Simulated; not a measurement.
**BH2Br− (SMILES [BH2-]Br): USVWN5/STO-3G**

What is the energy change on altering one bond length of BH2Br− at USVWN5/STO-3G? 

Program for the calculation: unnamed code.

7 further runs of the same task are left out: 6 that didn't finish, 1 set aside as unsound or not needed.

**1. The system as given**

The species is BH2Br− (4 atoms), meant as a doublet with charge -1. As SMILES, `[BH2-]Br`. Geometry: relaxed at GFN2-xTB.

Bond lengths: B1–Br2 2.076 Å, B1–H3 1.213 Å, B1–H4 1.213 Å. Angles: Br2–B1–H3 109.1°, Br2–B1–H4 109.1°, H3–B1–H4 115.9°.

**2. A single-point energy at USVWN5/STO-3G**

The input, job.yaml:

```yaml
crystal:
  periodic: [false, false, false]
  atoms:
    - symbol: B
      position_ang: [-0.380570, 0.148840, 0.001750]
    - symbol: Br
      position_ang: [1.540060, 0.580870, 0.661540]
    - symbol: H
      position_ang: [-0.770230, -0.861690, 0.547550]
    - symbol: H
      position_ang: [-0.389260, 0.131980, -1.210840]
basis:
  gaussian:
    orbitals: STO-3G
total_charge: -1
magnetization:
  spin_polarized: true
  initial_magnetization: 1
hamiltonian:
  xc: {name: SVWN5}
accuracy: high
```

Started as:

```
$ dft run job.yaml --threads 1 --pin off --max-ram 2610MiB --events-out events.jsonl --progress --plain --runs-dir runs
```

The program printed:

```text
Warning: RAYON_NUM_THREADS=1 ignored (pool sized by the plan → 1); use --threads N
Functional definition: SVWN5
  name "SVWN5"
  exchange = slater_x
  correlation = vwn5_c
339 factors; integrals over basis functions are off by at most 9.1e-9 eV
mean field evaluation 1: about -69865.4637 eV, gradient 5.5e0 eV
mean field evaluation 2: about -69865.7682 eV, gradient 3.0e0 eV
mean field evaluation 4: about -69865.8852 eV, gradient 1.9e-1 eV
mean field evaluation 8: about -69865.8447 eV, gradient 2.7e-4 eV
mean field evaluation 16: about -69865.8447 eV, gradient 4.8e-9 eV
mean field -69865.84473585 eV, -2567.5224372720 hartree, gradient 4.8e-9 eV, S^2 0.752302; 0 other end points of the search recorded, 0 dependent functions left out
reference -69865.84473731 eV, -2567.5224373258 hartree; 22, 21 occupied and 3, 4 virtual orbitals, 339 factors
Total energy: -69865.84473731 eV, -2567.5224373258 hartree
```

It took 1 s on 1 thread of Arm Neoverse V1, shared host; peak memory 0.1 GiB.

**3. The distorted shape at the same level**

The input, in.yaml:

```yaml
crystal:
  periodic: [false, false, false]
  atoms:
    - {symbol: B, position_ang: [-0.283158, 0.401464, -0.134695]}
    - {symbol: Br, position_ang: [1.637472, 0.833494, 0.525095]}
    - {symbol: H, position_ang: [-0.770230, -0.861690, 0.547550]}
    - {symbol: H, position_ang: [-0.291848, 0.384604, -1.347285]}
basis:
  gaussian: {orbitals: STO-3G}
hamiltonian: {xc: {name: SVWN5}}
accuracy: high
magnetization: {spin_polarized: true, initial_magnetization: 1}
total_charge: -1
```

Started as:

```
$ dft run in.yaml --threads 1 --pin off --max-ram 2610MiB --events-out events.jsonl --progress --plain --runs-dir runs
```

The program printed:

```text
Warning: RAYON_NUM_THREADS=1 ignored (pool sized by the plan → 1); use --threads N
[... 4 set-up lines as earlier in the session ...]
339 factors; integrals over basis functions are off by at most 9.2e-9 eV
mean field evaluation 1: about -69864.4109 eV, gradient 6.2e0 eV
mean field evaluation 2: about -69864.7744 eV, gradient 3.9e0 eV
mean field evaluation 4: about -69864.9571 eV, gradient 3.7e-1 eV
mean field evaluation 8: about -69864.9008 eV, gradient 2.7e-3 eV
mean field evaluation 16: about -69864.9008 eV, gradient 1.1e-7 eV
mean field -69864.90077102 eV, -2567.4877472045 hartree, gradient 2.3e-8 eV, S^2 0.752918; 0 other end points of the search recorded, 0 dependent functions left out
reference -69864.90077252 eV, -2567.4877472594 hartree; 22, 21 occupied and 3, 4 virtual orbitals, 339 factors
Total energy: -69864.90077252 eV, -2567.4877472594 hartree
```

Wall time 1.1 s (1 thread of Arm Neoverse V1, shared host); peak memory 0.1 GiB.

**4. Summary of results**

At USVWN5/STO-3G:

| quantity | value |
| --- | --- |
| first shape: total energy | -2567.52244 Eh |
| first shape: ⟨S²⟩ | 0.752 |
| distorted shape: total energy | -2567.48775 Eh |
| distorted shape: ⟨S²⟩ | 0.753 |
| energy change with the B1–H3 bond stretched from 1.213 to 1.516 Å | 0.944 eV |

**Reading.** With the B1–H3 bond stretched from 1.213 to 1.516 Å the energy rises by 0.94 eV (91.1 kJ/mol). The first shape isn't relaxed at this level, so the change isn't measured from a minimum. The minimal basis adds a large error of its own.
